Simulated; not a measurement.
# Cd5Pt3: what a guessed cell relaxes into

Where does this trial cell of Cd5Pt3 go when cell and atoms are let free?

Computed with an electronic-structure code (DFT PBE, scalar-relativistic, plane waves, PAW, unless a step's input says otherwise).

## Step 1: The structure to begin with

Symmetry: F-43m, No. 216, cubic system. The conventional cell has a = 8.708 Å, b = 8.708 Å, c = 8.708 Å, α = 90.00°, β = 90.00°, γ = 90.00°. Around Cd (site symmetry -43m) lie 12 Cd at 3.61 Å and 8 Pt at 3.77 Å. Cd (site symmetry 3m) is surrounded by 2 Pt at 1.88 to 1.89 Å. Pt (site symmetry -43m) is surrounded by 16 Cd at 3.61 to 3.77 Å and 4 Pt at 3.77 Å. Pt (site symmetry -43m) has 4 Cd at 1.88 Å in its first shell of neighbours. Pt (site symmetry -43m) has 4 Cd at 1.89 Å in its first shell of neighbours.

Coordinates:

```
CELL_PARAMETERS angstrom
0.00000 4.35395 4.35395
4.35395 0.00000 4.35395
4.35395 4.35395 0.00000
ATOMIC_POSITIONS crystal
Cd 0.75000 0.75000 0.75000
Cd 0.37519 0.37519 0.37519
Cd 0.37519 0.37519 0.87442
Cd 0.37519 0.87442 0.37519
Cd 0.87442 0.37519 0.37519
Pt 0.00000 0.00000 0.00000
Pt 0.50000 0.50000 0.50000
Pt 0.25000 0.25000 0.25000
```

The cell is invented: random cell by space group and Wyckoff sites (F-43m, No. 216). The dimensions are guesses.

## Step 2: A first look at the guess

Contents of input.yaml:

```yaml
crystal:
  lattice:
    - [0.0, 4.35394921, 4.35394921]
    - [4.35394921, 0.0, 4.35394921]
    - [4.35394921, 4.35394921, 0.0]
  atoms:
    - { symbol: Cd, position: [0.75, 0.75, 0.75] }
    - { symbol: Cd, position: [0.3751918, 0.3751918, 0.3751918] }
    - { symbol: Cd, position: [0.3751918, 0.3751918, 0.8744246] }
    - { symbol: Cd, position: [0.3751918, 0.8744246, 0.3751918] }
    - { symbol: Cd, position: [0.8744246, 0.3751918, 0.3751918] }
    - { symbol: Pt, position: [0.0, 0.0, 0.0] }
    - { symbol: Pt, position: [0.5, 0.5, 0.5] }
    - { symbol: Pt, position: [0.25, 0.25, 0.25] }
basis:
  ecutwfc: 420
kpoints:
  mp_grid: { grid: [4, 4, 4] }
hamiltonian:
  xc: pbe
scf:
  occupations: { method: gaussian, width: 0.1 }
  lower_state_search: "off"
output:
  forces: true
  stress: true
  eigenvalues: true
```

On the command line:

```
dft run input.yaml --threads 1 --pin off --max-ram 2560MiB --backend cpu --events-out ev --progress --plain --runs-dir out
```

The log of the run:

```text
[... 34 lines left out ...]
SCF 1 converged in 8 iterations: F = -78781.235341 eV  dr2 = 1.30e-8
SCF converged after 8 iterations
Free energy (F): -78781.235341 eV
Harris-Foulkes:  -78781.235341 eV  (|F-HF|=4.51e-10)
Internal energy: -78781.202733 eV  (E = F + TS)
E sigma→0 (E₀):  -78781.219037 eV
Entropy (-TS):   -0.032609 eV (-4.076 meV/atom)
Fermi energy:    15.707199 eV
--- Per-component energies (eV) ---
  E_band       = -2840.843454
  E_kinetic    = 4586.649830
  E_local      = -27260.210212  (includes V_loc(G=0)·N_el)
  E_nonlocal   = 814.286987
  E_hartree    = 12346.975074
  E_xc         = -1702.102573
  E_vxc        = -2060.948905  (∫ρ·V_xc dr)
  E_paw        = -48811.894513  (= ΣΔE_a)
  E_vpaw       = -3614.574687  (= ΣTr[D̂ρ^β])
  E_aug_tail   = 0.000710  (compensation charges beyond the density's cutoff)
  E_ewald      = -18754.908035
  E_smearing   = -0.032609  (= −TS)
  E_closure    = -0.000000  (closes the sum)
  Σ components = -78781.235341   (vs F -78781.235341, Δ=0.00e0)
--- Forces (eV/Å), atoms counted from 1 ---
  atom   1  Cd     0.00000000    -0.00000000    -0.00000000
  atom   2  Cd    -0.58028891    -0.58028891    -0.58028891
  atom   3  Cd     0.58028891     0.58028891    -0.58028891
  atom   4  Cd     0.58028891    -0.58028891     0.58028891
  atom   5  Cd    -0.58028891     0.58028891     0.58028891
  atom   6  Pt     0.00000000     0.00000000     0.00000000
  atom   7  Pt    -0.00000000     0.00000000     0.00000000
  atom   8  Pt     0.00000000    -0.00000000     0.00000000
  max |Σ_I F_I| component: 1.29e-16 eV/Å
--- Stress (GPa, compression-positive) ---
      160.643519      -0.000000       0.000000
       -0.000000     160.643519      -0.000000
        0.000000      -0.000000     160.643519
  P = ⅓ Tr σ = 160.6435 GPa (1606.435 kbar)
--- Band table (eV; the first three rows and the last of 8) ---
  k-point 0: bands = ["-88.9296", "-88.8354", "-88.8354", "-88.8354", "-86.8612", "-84.6452", "-84.4728", "-81.1573", "-51.2900", "-51.2900", "-51.2900", "-50.7861", "-49.6059", "-49.6059", "-49.6059", "-49.6012", "-49.6012", "-49.5819", "-49.5819", "-49.5819", "-47.9181", "-47.9181", "-47.9181", "-39.6031", "-39.6031", "-39.6031", "-38.8835", "-38.8835", "-38.8835", "-35.4131", "-35.4131", "-35.4131", "1.0586", "1.0586", "1.0586", "1.5614", "1.5614", "2.5676", "4.4378", "4.4378", "4.4378", "4.7468", "4.7468", "4.7468", "5.4115", "5.4115", "5.4115", "5.7587", "5.7587", "5.9556", "5.9556", "5.9556", "6.9374", "7.2427", "7.2427", "7.2558", "7.2558", "7.2558", "8.3855", "8.3855", "9.2152", "9.2152", "9.2152", "11.7305", "12.0900", "12.0900", "12.0900", "13.9460", "13.9460", "13.9460", "14.1590", "14.1590", "14.3028", "14.3510", "14.3510", "15.8132", "15.8132", "15.8132", "16.3983", "17.4473", "17.4473", "17.4473", "18.4865", "18.4865", "18.4865", "19.7662", "19.7662", "23.7174", "23.7174"]
  k-point 1: bands = ["-88.9200", "-88.8455", "-88.8354", "-88.8354", "-86.8612", "-84.6363", "-84.4812", "-81.1573", "-51.2896", "-51.2896", "-51.2390", "-50.8412", "-49.6072", "-49.6043", "-49.6043", "-49.6003", "-49.6003", "-49.5851", "-49.5851", "-49.5819", "-47.9181", "-47.9181", "-47.9181", "-39.5964", "-39.5964", "-39.5200", "-38.9620", "-38.8901", "-38.8901", "-35.4131", "-35.4131", "-35.4131", "1.1393", "1.1393", "1.3072", "1.7671", "1.7671", "2.4442", "3.8771", "3.8771", "4.0256", "4.5763", "4.5763", "4.7463", "5.3936", "5.4425", "5.4425", "5.7090", "5.7090", "5.8607", "5.8607", "5.9544", "7.1633", "7.2604", "7.2604", "7.2692", "7.2692", "7.3485", "8.8338", "8.8338", "9.9062", "9.9062", "9.9669", "10.4957", "12.0070", "12.0070", "12.6345", "12.9889", "13.5594", "13.5594", "14.0598", "14.0598", "14.2913", "14.2913", "14.4611", "15.4142", "15.8050", "15.8050", "16.2073", "16.8355", "16.8355", "18.4621", "18.4621", "19.4002", "20.3007", "21.3910", "21.3910", "22.0402", "22.4128"]
  k-point 2: bands = ["-88.9066", "-88.8593", "-88.8354", "-88.8354", "-86.8612", "-84.6264", "-84.4907", "-81.1573", "-51.2891", "-51.2891", "-51.1672", "-50.9171", "-49.6085", "-49.6032", "-49.6032", "-49.5972", "-49.5972", "-49.5900", "-49.5900", "-49.5819", "-47.9181", "-47.9181", "-47.9181", "-39.5895", "-39.5895", "-39.4007", "-39.0767", "-38.8968", "-38.8968", "-35.4131", "-35.4131", "-35.4131", "1.1967", "1.1967", "1.8745", "1.9826", "2.2386", "2.2386", "3.0298", "3.0298", "3.6743", "4.5602", "4.5602", "4.7459", "5.3875", "5.5397", "5.5397", "5.5713", "5.5713", "5.8146", "5.8146", "5.9533", "7.2099", "7.2616", "7.2616", "7.2838", "7.2838", "7.9782", "9.0189", "9.0189", "9.1293", "11.2744", "11.3468", "11.3468", "11.9204", "11.9204", "12.2766", "12.3419", "12.3419", "12.4669", "14.0746", "14.1226", "14.1226", "14.2819", "14.2819", "15.3677", "16.0005", "16.0005", "16.0479", "16.0479", "17.3092", "19.1333", "19.2757", "19.2757", "20.8788", "20.8788", "22.2110", "23.2770", "23.6348"]
  k-point 7: bands = ["-88.8855", "-88.8808", "-88.8354", "-88.8354", "-86.8612", "-84.6190", "-84.4979", "-81.1573", "-51.2883", "-51.2883", "-51.0520", "-51.0360", "-49.6068", "-49.6066", "-49.5991", "-49.5987", "-49.5940", "-49.5933", "-49.5874", "-49.5873", "-47.9181", "-47.9181", "-47.9181", "-39.5760", "-39.5760", "-39.2990", "-39.1757", "-38.9101", "-38.9101", "-35.4131", "-35.4131", "-35.4131", "1.4818", "1.4859", "1.7484", "1.7984", "2.4976", "2.5782", "2.7418", "2.8158", "3.7492", "3.7621", "4.3752", "4.3824", "5.4619", "5.4711", "5.6106", "5.6304", "5.7053", "5.7108", "5.8319", "5.8370", "7.2066", "7.2255", "7.2827", "7.2876", "7.2962", "8.6983", "8.8111", "9.9994", "10.0626", "10.9827", "10.9942", "11.3525", "11.3889", "11.8127", "11.8633", "12.4199", "12.4265", "13.0759", "13.2729", "13.9420", "14.1686", "14.1910", "14.1994", "14.3839", "15.8819", "15.8837", "16.0574", "16.0977", "19.7291", "19.8318", "19.8776", "20.2074", "20.6354", "21.2268", "21.3666", "21.7208", "23.6987"]
```

Run time: 7.8 s. Hardware: 1 thread of Intel Xeon at 2.70GHz, shared host; peak memory 0.46 GiB.

The probe gives pressure 160.6 GPa, largest force 1.01 eV/Å, gap on this mesh none (metal). A cheap, loose relaxation comes first.

(Continued in part 2 of 4.)
